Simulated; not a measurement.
This script for a polarisability from point charges of CH3FTe, SMILES FC[TeH] with the program, Python API holds a mistake.

The script, `ch3fte_field.py`:
```python
import warnings

import dft as az
import numpy as np

BASIS_SET = "def2-SVPD"
XC = "cam_b3lyp"
ECUT = 500

warnings.simplefilter("ignore", az.DeckWarning)

geometry_ang = [
    ("F", (-0.2526, -0.5279, -1.7345)),
    ("C", (0.046, -0.403, -0.4135)),
    ("Te", (-0.6029, 1.4955, 0.3585)),
    ("H", (1.2243, -0.4887, -0.3164)),
    ("H", (-0.4459, -1.2223, 0.1344)),
    ("H", (0.0732, 1.0824, 1.9254)),
]
ch3fte = az.Crystal.molecule()
for symbol, xyz in geometry_ang:
    ch3fte = ch3fte.atom(symbol, xyz)

base = (
    ch3fte.calculation()
    .basis(gaussian=BASIS_SET)
    .functional(XC)
    .basis(ECUT)
    .forces()
)
centre = np.mean([site.position_ang for site in ch3fte.cartesian_sites], axis=0)
field = 2 * 14.399645 * 4.0 / 30.0 ** 2


def dipole(axis, sign):
    arm = 30.0 * np.eye(3)[axis]
    pair = [{"charge": sign * 4.0, "position_ang": (centre - arm).tolist()}, {"charge": -sign * 4.0, "position_ang": (centre + arm).tolist()}]
    deck = base.input().set(az.key.basis.gaussian.point_charges, pair)
    return np.array(az.Session.from_dict(deck).plan().execute().report["charge_distribution"]["dipole_moment_e_ang"])


print(f"field {field:.4f} V/A")
alpha = np.array([(dipole(axis, 1) - dipole(axis, -1)) / (2 * field) * 14.399645 for axis in range(3)])
print("polarisability tensor (A^3)")
print(np.array2string(alpha, precision=3, suppress_small=True))
print(f"mean {np.trace(alpha) / 3:.3f} A^3 = {np.trace(alpha) / 3 / 0.14818471:.2f} bohr^3")
```

Output of `python ch3fte_field.py`:
```text
field 0.1280 V/A
Traceback (most recent call last):
  File "ch3fte_field.py", line 43, in <module>
    alpha = np.array([(dipole(axis, 1) - dipole(axis, -1)) / (2 * field) * 14.399645 for axis in range(3)])
                       ~~~~~~^^^^^^^^^
  File "ch3fte_field.py", line 39, in dipole
    return np.array(az.Session.from_dict(deck).plan().execute().report["charge_distribution"]["dipole_moment_e_ang"])
                    ~~~~~~~~~~~~~~~~~~~~^^^^^^
dft.RefusalError: invalid value for `basis.gaussian`: such a run doesn't read basis.ecutwfc; remove what it names
```

Find the fault and give the corrected script.

The fault: a plane-wave cutoff beside a Gaussian basis. The change:

```diff
--- before
+++ after
@@ -7,3 +7,2 @@
 XC = "cam_b3lyp"
-ECUT = 500
 
@@ -27,3 +26,2 @@
     .functional(XC)
-    .basis(ECUT)
     .forces()
```

With that change:

```console
$ python ch3fte_field.py
field 0.1280 V/A
polarisability tensor (A^3)
[[ 8.019 -0.498 -0.105]
 [-0.495  9.161  0.747]
 [-0.098  0.753  8.573]]
mean 8.584 A^3 = 57.93 bohr^3
```

Caveats:
- The geometry is a force-field or estimated start, not a minimum of this method, and the basis set is short of its limit. The field of two point charges is only nearly even.
- def2 sets replace the cores of elements past krypton by effective core potentials.
- Wall time of the script: 39 s on 1 thread of Arm Neoverse V2, on a shared host, peak memory 0.31 GiB.
